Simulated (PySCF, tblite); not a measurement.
# C6H12BN2P: geometry, infrared bands and NMR shifts

Aim: predict the infrared bands and NMR shifts of C6H12BN2P (`CC(C)[P@@H+]([BH2-]C#N)CC#N`).

Computed with tblite 0.8.0 and PySCF 2.14.0, with density-fitted response routines of our own, on a single molecule in the gas phase. Atoms are numbered from 0 throughout.

## Step 1: Starting geometry

22 atoms, charge 0, multiplicity 1; geometry from: force field or distance geometry start.

Bonds of the start (Å): C0–C1 1.52, C1–C2 1.52, C1–P3 1.83, P3–B4 1.90, B4–C5 1.53, C5–N6 1.16, P3–C7 1.82, C7–C8 1.46, C8–N9 1.15, C0–H10 1.11, C0–H11 1.10, C0–H12 1.12, C1–H13 1.12, C2–H14 1.12, C2–H15 1.12, C2–H16 1.12, P3–H17 1.42, B4–H18 1.19, B4–H19 1.20, C7–H20 1.11, C7–H21 1.11.

## Step 2: Relaxing the molecule with GFN2-xTB

What the job is given:

```
{"job": {"kind": "relax", "xc": "GFN2-xTB", "basis": "xTB"}, "charge": 0, "multiplicity": 1}
C     -1.000200    -0.495600    -1.855800
C     -1.263500    -0.574200    -0.356900
C     -2.452300     0.272400     0.059100
P      0.225500    -0.060100     0.581900
B      1.631200    -1.312500     0.306000
C      2.550700    -1.351900     1.532600
N      3.248300    -1.377500     2.458500
C      0.766900     1.613600     0.131400
C      1.859000     2.038900     1.000400
N      2.714100     2.383300     1.692800
H     -0.811000     0.553300    -2.165200
H     -0.145500    -1.128600    -2.137200
H     -1.903800    -0.859600    -2.398300
H     -1.475700    -1.636800    -0.088400
H     -2.302100     1.349900    -0.210900
H     -2.636300     0.203300     1.162900
H     -3.374000    -0.082200    -0.459400
H     -0.097400    -0.081800     1.961400
H      1.172800    -2.390700     0.118800
H      2.267700    -0.978600    -0.650300
H      1.104600     1.618800    -0.922000
H     -0.089400     2.315900     0.237800
```

Run with:

```sh
$ OMP_NUM_THREADS=1 python probes_run.py task.json out
```

One launch serves the whole session: the jobs run in the order shown.

Log:

```text
step      E/eV     max force
  0    -774.69611    2.437
  1    -774.76105    4.596
  2    -774.92185    0.991
  3    -774.96948    0.651
  4    -775.00916    0.440
  5    -775.02724    1.452
  6    -775.03341    1.083
  7    -775.04999    0.281
  8    -775.05791    0.250
  9    -775.06892    0.461
 10    -775.07491    0.398
 11    -775.07945    0.129
 12    -775.08224    0.173
 13    -775.08448    0.201
 14    -775.08612    0.147
 15    -775.08746    0.099
 16    -775.08858    0.117
 17    -775.08948    0.109
 18    -775.09022    0.073
 19    -775.09093    0.075
 20    -775.09174    0.109
 21    -775.09278    0.134
 22    -775.09407    0.100
 23    -775.09552    0.100
 24    -775.09685    0.094
 25    -775.09783    0.111
 26    -775.09860    0.079
 27    -775.09946    0.083
 28    -775.10062    0.098
 29    -775.10194    0.141
 30    -775.10299    0.119
 31    -775.10363    0.068
 32    -775.10411    0.067
 33    -775.10462    0.074
 34    -775.10509    0.077
 35    -775.10541    0.036
 36    -775.10563    0.037
 37    -775.10585    0.057
 38    -775.10609    0.071
 39    -775.10631    0.048
 40    -775.10647    0.028
 41    -775.10662    0.038
 42    -775.10679    0.066
 43    -775.10698    0.067
 44    -775.10716    0.037
 45    -775.10732    0.028
 46    -775.10750    0.044
 47    -775.10770    0.060
 48    -775.10792    0.049
 49    -775.10813    0.032
 50    -775.10833    0.032
 51    -775.10851    0.042
 52    -775.10867    0.032
 53    -775.10882    0.027
 54    -775.10897    0.030
 55    -775.10911    0.048
 56    -775.10926    0.046
 57    -775.10945    0.033
 58    -775.10971    0.037
 59    -775.11005    0.066
 60    -775.11041    0.084
 61    -775.11072    0.064
 62    -775.11100    0.039
 63    -775.11134    0.066
 64    -775.11177    0.089
 65    -775.11220    0.070
 66    -775.11251    0.055
 67    -775.11271    0.047
 68    -775.11288    0.051
 69    -775.11303    0.088
 70    -775.11319    0.036
 71    -775.11334    0.032
 72    -775.11350    0.064
 73    -775.11376    0.097
 74    -775.11408    0.098
 75    -775.11438    0.062
 76    -775.11462    0.038
 77    -775.11480    0.038
 78    -775.11498    0.053
 79    -775.11516    0.045
 80    -775.11531    0.026
 81    -775.11545    0.036
 82    -775.11564    0.063
 83    -775.11591    0.089
 84    -775.11629    0.073
 85    -775.11670    0.060
 86    -775.11708    0.064
 87    -775.11737    0.093
 88    -775.11793    0.083
 89    -775.11851    0.125
 90    -775.11937    0.107
 91    -775.12007    0.132
 92    -775.12117    0.076
 93    -775.12189    0.066
 94    -775.12363    0.161
 95    -775.12465    0.110
 96    -775.12550    0.334
 97    -775.12568    0.373
 98    -775.12745    0.161
 99    -775.12828    0.127
100    -775.12939    0.129
101    -775.13069    0.076
102    -775.13102    0.111
103    -775.13133    0.054
104    -775.13170    0.073
105    -775.13251    0.132
106    -775.13359    0.192
107    -775.13470    0.119
108    -775.13566    0.073
109    -775.13630    0.145
110    -775.13710    0.141
111    -775.13806    0.123
112    -775.13906    0.109
113    -775.13953    0.102
114    -775.13988    0.066
115    -775.14021    0.098
116    -775.14065    0.054
117    -775.14102    0.152
118    -775.14121    0.219
119    -775.14160    0.080
120    -775.14197    0.050
121    -775.14259    0.150
122    -775.14328    0.171
123    -775.14417    0.130
124    -775.14448    0.210
125    -775.14581    0.053
126    -775.14678    0.054
127    -775.14829    0.163
128    -775.14888    0.060
129    -775.14959    0.068
130    -775.15092    0.156
131    -775.15153    0.082
132    -775.15206    0.080
133    -775.15298    0.091
134    -775.15350    0.074
135    -775.15468    0.133
136    -775.15533    0.063
137    -775.15596    0.112
138    -775.15684    0.086
139    -775.15815    0.189
140    -775.16015    0.166
141    -775.16292    0.151
142    -775.16731    0.191
143    -775.16922    0.114
144    -775.17121    0.609
145    -775.17444    0.156
146    -775.17655    0.090
147    -775.18153    0.358
148    -775.18407    0.118
149    -775.18715    0.259
150    -775.18952    0.485
151    -775.19351    0.155
152    -775.19677    0.149
153    -775.20044    0.209
154    -775.20232    0.190
155    -775.20502    0.204
156    -775.20617    0.181
157    -775.20803    0.171
158    -775.20952    0.140
159    -775.21141    0.130
160    -775.21394    0.150
161    -775.21551    0.242
162    -775.21720    0.099
163    -775.21867    0.081
164    -775.22134    0.207
165    -775.22281    0.162
166    -775.22468    0.087
167    -775.22687    0.111
168    -775.22865    0.108
169    -775.23184    0.106
170    -775.23439    0.129
171    -775.23659    0.176
172    -775.23877    0.206
173    -775.24149    0.193
174    -775.24388    0.416
175    -775.24577    0.220
176    -775.24722    0.195
177    -775.24882    0.234
178    -775.25005    0.194
179    -775.25176    0.163
180    -775.25284    0.112
181    -775.25381    0.121
182    -775.25484    0.092
183    -775.25595    0.151
184    -775.25716    0.141
185    -775.25826    0.148
186    -775.25935    0.145
187    -775.26035    0.088
188    -775.26130    0.108
189    -775.26201    0.110
190    -775.26257    0.094
191    -775.26313    0.043
192    -775.26360    0.065
193    -775.26399    0.061
194    -775.26435    0.047
195    -775.26475    0.038
196    -775.26503    0.035
197    -775.26528    0.036
198    -775.26552    0.032
199    -775.26573    0.028
200    -775.26596    0.029
201    -775.26621    0.030
202    -775.26647    0.037
203    -775.26677    0.042
204    -775.26712    0.062
205    -775.26753    0.074
206    -775.26795    0.067
207    -775.26835    0.046
208    -775.26872    0.054
209    -775.26905    0.063
210    -775.26933    0.075
211    -775.26955    0.074
212    -775.26976    0.067
213    -775.26995    0.051
214    -775.27010    0.073
215    -775.27022    0.035
216    -775.27031    0.034
217    -775.27041    0.039
218    -775.27051    0.039
219    -775.27062    0.042
220    -775.27071    0.028
221    -775.27079    0.029
222    -775.27085    0.014
223    -775.27090    0.019
224    -775.27095    0.013
225    -775.27097    0.016
226    -775.27099    0.014
227    -775.27101    0.013
228    -775.27102    0.009
```

The steps of the relaxation: (not every step is listed)

| step | energy from step 0 (eV) | largest force (eV/Å) |
| --- | --- | --- |
| 0 | 0.0000 | 2.4370 |
| 1 | -0.0649 | 4.5962 |
| 2 | -0.2257 | 0.9911 |
| 3 | -0.2734 | 0.6514 |
| 4 | -0.3130 | 0.4400 |
| 5 | -0.3311 | 1.4521 |
| 6 | -0.3373 | 1.0834 |
| 7 | -0.3539 | 0.2806 |
| 8 | -0.3618 | 0.2496 |
| 29 | -0.4058 | 0.1413 |
| 50 | -0.4122 | 0.0320 |
| 71 | -0.4172 | 0.0318 |
| 92 | -0.4251 | 0.0764 |
| 113 | -0.4434 | 0.1021 |
| 134 | -0.4574 | 0.0744 |
| 155 | -0.5089 | 0.2040 |
| 176 | -0.5511 | 0.1952 |
| 197 | -0.5692 | 0.0358 |
| 218 | -0.5744 | 0.0391 |
| 223 | -0.5748 | 0.0194 |
| 224 | -0.5748 | 0.0132 |
| 225 | -0.5749 | 0.0162 |
| 226 | -0.5749 | 0.0139 |
| 227 | -0.5749 | 0.0134 |
| 228 | -0.5749 | 0.0090 |

Distances of close pairs at the start and the end, largest changes first:

| bond | before (Å) | after (Å) | change (Å) |
| --- | --- | --- | --- |
| P3–C7 | 1.816 | 1.853 | +0.037 |
| C2–H14 | 1.121 | 1.088 | -0.033 |
| C2–H15 | 1.121 | 1.089 | -0.033 |
| C2–H16 | 1.115 | 1.088 | -0.027 |
| C0–H12 | 1.115 | 1.088 | -0.027 |
| C7–C8 | 1.459 | 1.433 | -0.026 |
| P3–H17 | 1.417 | 1.395 | -0.022 |
| C1–P3 | 1.834 | 1.855 | +0.021 |

The end geometry stands in the next job.

## Step 3: Vibrational analysis with GFN2-xTB

What the job is given:

```
{"job": {"kind": "ir", "xc": "GFN2-xTB", "basis": "xTB"}, "charge": 0, "multiplicity": 1}
C     -1.162386    -0.368942    -1.755686
C     -1.259922    -0.452279    -0.234537
C     -2.197078     0.604223     0.339416
P      0.441969    -0.417930     0.503003
B      1.712133    -1.767246     0.004057
C      2.918993    -1.335839     0.877730
N      3.793101    -0.957800     1.521134
C      1.139454     1.280394     0.255053
C      0.452692     2.284435     1.013398
N     -0.094820     3.075137     1.631634
H     -0.835636     0.621278    -2.070205
H     -0.458891    -1.107621    -2.137163
H     -2.134573    -0.557821    -2.206506
H     -1.636046    -1.449169     0.036073
H     -1.898228     1.604057     0.032869
H     -2.207681     0.571771     1.427460
H     -3.210611     0.430095    -0.017306
H      0.122185    -0.335665     1.858186
H      1.262773    -2.825170     0.306830
H      1.934245    -1.630823    -1.159889
H      2.184328     1.230907     0.585991
H      1.123585     1.523393    -0.812393
```

Log:

```text
mode    cm-1     km/mol
  1      12.9      1.46
  2      47.4      2.72
  3      55.7      6.05
  4      88.0     11.11
  5     111.1      7.47
  6     143.3      6.24
  7     165.2      0.91
  8     183.9      1.81
  9     210.0      0.38
 10     233.3      0.60
 11     284.2      0.75
 12     309.6      1.96
 13     317.5      7.55
 14     372.0      1.76
 15     390.8      1.29
 16     418.2      1.82
 17     468.0      2.82
 18     590.8      1.46
 19     649.1      5.65
 20     675.7     24.08
 21     735.9     17.82
 22     750.4     42.44
 23     823.2      4.15
 24     833.0    110.59
 25     880.0     27.74
 26     915.7     22.79
 27     925.4      8.64
 28     938.6      4.87
 29     983.3     12.01
 30     987.6     34.93
 31     998.6      7.90
 32    1046.5      9.11
 33    1065.0      5.26
 34    1136.5      4.59
 35    1154.6     34.04
 36    1166.6      5.90
 37    1182.1     80.03
 38    1244.8      9.52
 39    1280.8      0.34
 40    1364.0     13.32
 41    1407.3     10.18
 42    1422.0      3.14
 43    1480.9      0.90
 44    1491.7     10.65
 45    1492.8      4.22
 46    1500.8      7.15
 47    2288.4    190.37
 48    2345.0    157.65
 49    2399.4    263.02
 50    2430.3    113.30
 51    2470.9    118.68
 52    2881.6     18.99
 53    2914.4      1.68
 54    2935.7      2.87
 55    3016.6     22.29
 56    3021.6      8.03
 57    3025.3     23.53
 58    3029.7     23.23
 59    3035.4     26.93
 60    3044.3     15.72
```

Which atoms move in the most intense modes:

| cm⁻¹ | km/mol | atoms |
| --- | --- | --- |
| 750 | 42.4 | C7 33 %, P3 28 % |
| 833 | 110.6 | H17 60 %, H19 11 % |
| 1182 | 80.0 | C7 35 %, H20 32 %, H21 25 % |
| 2288 | 190.4 | H17 97 % |
| 2345 | 157.7 | C5 58 %, N6 41 % |
| 2399 | 263.0 | C8 60 %, N9 39 % |
| 2430 | 113.3 | H19 93 % |
| 2471 | 118.7 | H18 93 % |

## Step 4: Shielding tensors: PBE0/pcSseg-1

Same as in step 3 but for these lines:

```diff
@@ -1,2 +1,2 @@
-{"job": {"kind": "ir", "xc": "GFN2-xTB", "basis": "xTB"}, "charge": 0, "multiplicity": 1}
+{"job": {"kind": "nmr", "xc": "PBE0", "basis": "pcSseg-1"}, "charge": 0, "multiplicity": 1}
 C     -1.162386    -0.368942    -1.755686
```

Method: GIAO PBE0/pcSseg-1 NMR shielding, non-relativistic, gas phase.

Log:

```text
coarse grid: 18792 points
cycle   1  E = -710.7436378576  dE =  1.164e+00  |g| = 6.490e-01  |ddm| = 4.182e+00
cycle   2  E = -710.5160511292  dE =  2.276e-01  |g| = 1.217e+00  |ddm| = 1.694e+00
cycle   3  E = -710.8461313586  dE = -3.301e-01  |g| = 2.222e-01  |ddm| = 1.061e+00
cycle   4  E = -710.8577069357  dE = -1.158e-02  |g| = 4.575e-02  |ddm| = 1.999e-01
cycle   5  E = -710.8581485066  dE = -4.416e-04  |g| = 1.242e-02  |ddm| = 5.050e-02
cycle   6  E = -710.8581914634  dE = -4.296e-05  |g| = 1.899e-03  |ddm| = 1.664e-02
cycle   7  E = -710.8581921233  dE = -6.599e-07  |g| = 1.168e-03  |ddm| = 2.686e-03
final grid: 176832 points
cycle   8  E = -710.9169928598  dE = -5.949e-05  |g| = 9.150e-03  |ddm| = 4.159e-02
cycle   9  E = -710.9169878515  dE =  5.008e-06  |g| = 1.047e-02  |ddm| = 1.647e-02
cycle  10  E = -710.9170133564  dE = -2.550e-05  |g| = 2.747e-03  |ddm| = 8.964e-03
cycle  11  E = -710.9170149207  dE = -1.564e-06  |g| = 5.159e-04  |ddm| = 1.953e-03
cycle  12  E = -710.9170149798  dE = -5.910e-08  |g| = 1.274e-04  |ddm| = 5.631e-04
cycle  13  E = -710.9170149839  dE = -4.096e-09  |g| = 3.865e-05  |ddm| = 1.680e-04
cycle  14  E = -710.9170149842  dE = -3.608e-10  |g| = 1.052e-05  |ddm| = 4.703e-05
converged SCF energy = -710.9170149842

GIAO shielding tensors (ppm)
atom      isotropic    diamagn.    paramagn.     s11        s22        s33       span
  0 C      170.092     250.279     -80.186    157.779    164.146    188.352     30.573
  1 C      156.270     255.521     -99.251    147.581    155.840    165.388     17.806
  2 C      162.667     250.016     -87.349    148.422    156.998    182.581     34.160
  3 P      316.780     971.294    -654.513    274.908    295.046    380.387    105.478
  4 B      149.949     189.121     -39.172    141.361    151.942    156.545     15.184
  5 C       54.775     263.301    -208.525    -64.702    -60.603    289.630    354.332
  6 N      -69.890     338.580    -408.471   -260.929   -241.349    292.606    553.535
  7 C      183.188     259.077     -75.889    172.494    178.508    198.561     26.068
  8 C       65.227     262.726    -197.499    -52.281    -44.163    292.125    344.406
  9 N      -42.008     339.976    -381.984   -209.895   -204.625    288.497    498.392
 10 H       30.890      32.550      -1.661     26.634     30.153     35.882      9.248
 11 H       30.238      31.379      -1.141     24.254     29.750     36.711     12.457
 12 H       30.205      30.166       0.039     25.639     27.145     37.829     12.191
 13 H       29.469      34.144      -4.675     25.588     27.448     35.369      9.781
 14 H       29.809      33.368      -3.559     25.210     29.628     34.589      9.379
 15 H       30.041      32.592      -2.551     25.725     28.155     36.244     10.519
 16 H       30.025      30.329      -0.304     25.326     27.237     37.514     12.188
 17 H       26.777      34.474      -7.697     23.998     24.958     31.374      7.376
 18 H       30.149      28.438       1.712     25.838     29.540     35.070      9.232
 19 H       30.139      28.928       1.211     26.236     30.470     33.712      7.476
 20 H       28.130      31.542      -3.411     21.491     27.570     35.331     13.840
 21 H       29.333      32.622      -3.289     25.657     27.524     34.817      9.160
```

Run time: 53 s. Hardware: 1 thread of Arm Neoverse V1, shared host; peak memory 1.1 GiB.

The references, computed at this level on geometries of the same kind, shield at (ppm): 1H TMS 31.72, 13C TMS 186.9, 15N NH3 267.7, 31P H3PO4 318.4, 11B BF3·OEt2 100.1. Their shielding less the atom's gives the shift. The references are single molecules in the gas phase, so shifts against H2O, NH3, PH3, H3PO4 or CFCl3 are not on the usual liquid scales and can be off by tens of ppm. Atoms listed in one row are averaged.

| atoms | environment | σ (ppm) | δ (ppm) | δ scaled to CDCl3 |
| --- | --- | --- | --- | --- |
| C5 | nitrile carbon | 54.8 | 132.1 | 127.1 |
| C8 | nitrile carbon | 65.2 | 121.7 | 116.9 |
| C1 | sp3 CH bonded to P | 156.3 | 30.7 | 28.0 |
| C2 | methyl carbon | 162.7 | 24.3 | 21.8 |
| C0 | methyl carbon | 170.1 | 16.8 | 14.5 |
| C7 | sp3 CH2 bonded to P, α to a nitrile | 183.2 | 3.7 | 1.7 |
| H17 | hydrogen on a phosphorus bonded to 2 C, B | 26.78 | 4.94 | – |
| H20 | hydrogen on an sp3 CH2 bonded to P, α to a nitrile | 28.13 | 3.59 | 3.49 |
| H21 | hydrogen on an sp3 CH2 bonded to P, α to a nitrile | 29.33 | 2.38 | 2.35 |
| H13 | hydrogen on an sp3 CH bonded to P | 29.47 | 2.25 | 2.23 |
| H14, H15, H16 | hydrogen on a methyl carbon | 29.96 | 1.76 | 1.76 |
| H19 | hydrogen on a boron bonded to C, P | 30.14 | 1.58 | – |
| H18 | hydrogen on a boron bonded to C, P | 30.15 | 1.57 | – |
| H10, H11, H12 | hydrogen on a methyl carbon | 30.44 | 1.27 | 1.31 |
| P3 | phosphorus bonded to 2 C, B, H | 316.8 | 1.6 | – |
| B4 | boron bonded to C, P, 2 H | 149.9 | -49.9 | – |
| N6 | nitrile nitrogen | -69.9 | 337.6 | – |
| N9 | nitrile nitrogen | -42.0 | 309.7 | – |

The scaled column applies a straight-line fit of computed shieldings to shifts measured in CDCl3 (root-mean-square error 0.16 ppm for H, 1.9 ppm for C).

Charges from the same density, by scheme (e):

| atoms | Mulliken | IAO | Hirshfeld | ESP fit |
| --- | --- | --- | --- | --- |
| C0 | -0.23 | -0.42 | -0.11 | -0.50 |
| C1 | -0.56 | -0.27 | -0.04 | 0.27 |
| C2 | -0.20 | -0.42 | -0.12 | -0.58 |
| P3 | 0.31 | 0.91 | 0.38 | 0.28 |
| B4 | -0.03 | -0.54 | -0.08 | -0.35 |
| C5 | -0.11 | 0.05 | -0.01 | 0.37 |
| N6 | -0.27 | -0.28 | -0.26 | -0.52 |
| C7 | -0.39 | -0.49 | -0.07 | -0.38 |
| C8 | 0.06 | 0.14 | 0.09 | 0.42 |
| N9 | -0.23 | -0.23 | -0.21 | -0.47 |

Mayer bond orders: C0–C1 1.01, C1–C2 1.01, C1–P3 0.95, P3–B4 0.76, B4–C5 0.85, C5–N6 2.92, P3–C7 0.92, C7–C8 1.02, C8–N9 3.02.

## Step 5: What came out

| quantity | value |
| --- | --- |
| strongest single infrared mode (GFN2-xTB) | 2399 cm⁻¹, 263 km/mol |
| zero-point energy (GFN2-xTB) | 105.5 kcal/mol |
| 13C shifts against TMS (PBE0/pcSseg-1) | 132.1, 121.7, 30.7, 24.3, 16.8, 3.7 ppm |
| 1H shifts against TMS (PBE0/pcSseg-1, means over atoms taken as alike) | 4.94, 3.59, 2.38, 2.25, 1.76, 1.58, 1.57, 1.27 ppm |
| 31P shifts against H3PO4 (PBE0/pcSseg-1) | 1.6 ppm |
| 11B shifts against BF3·OEt2 (PBE0/pcSseg-1) | -49.9 ppm |
| 15N shifts against NH3 (PBE0/pcSseg-1) | 337.6, 309.7 ppm |

**Reading.** Over 228 steps the energy fell by 0.575 eV; of the close pairs, P3–C7 changed most, 1.816 to 1.853 Å. All 60 modes are real, so the xTB geometry is a minimum. The strongest single mode, at 2399 cm⁻¹, moves mainly C8 and N9. Unscaled tight-binding wavenumbers are off by several per cent, some by more. Its intensities can rank the bands wrongly. At PBE0/pcSseg-1: Shielding is most anisotropic at N6 (span 554 ppm, paramagnetic term -408 ppm).
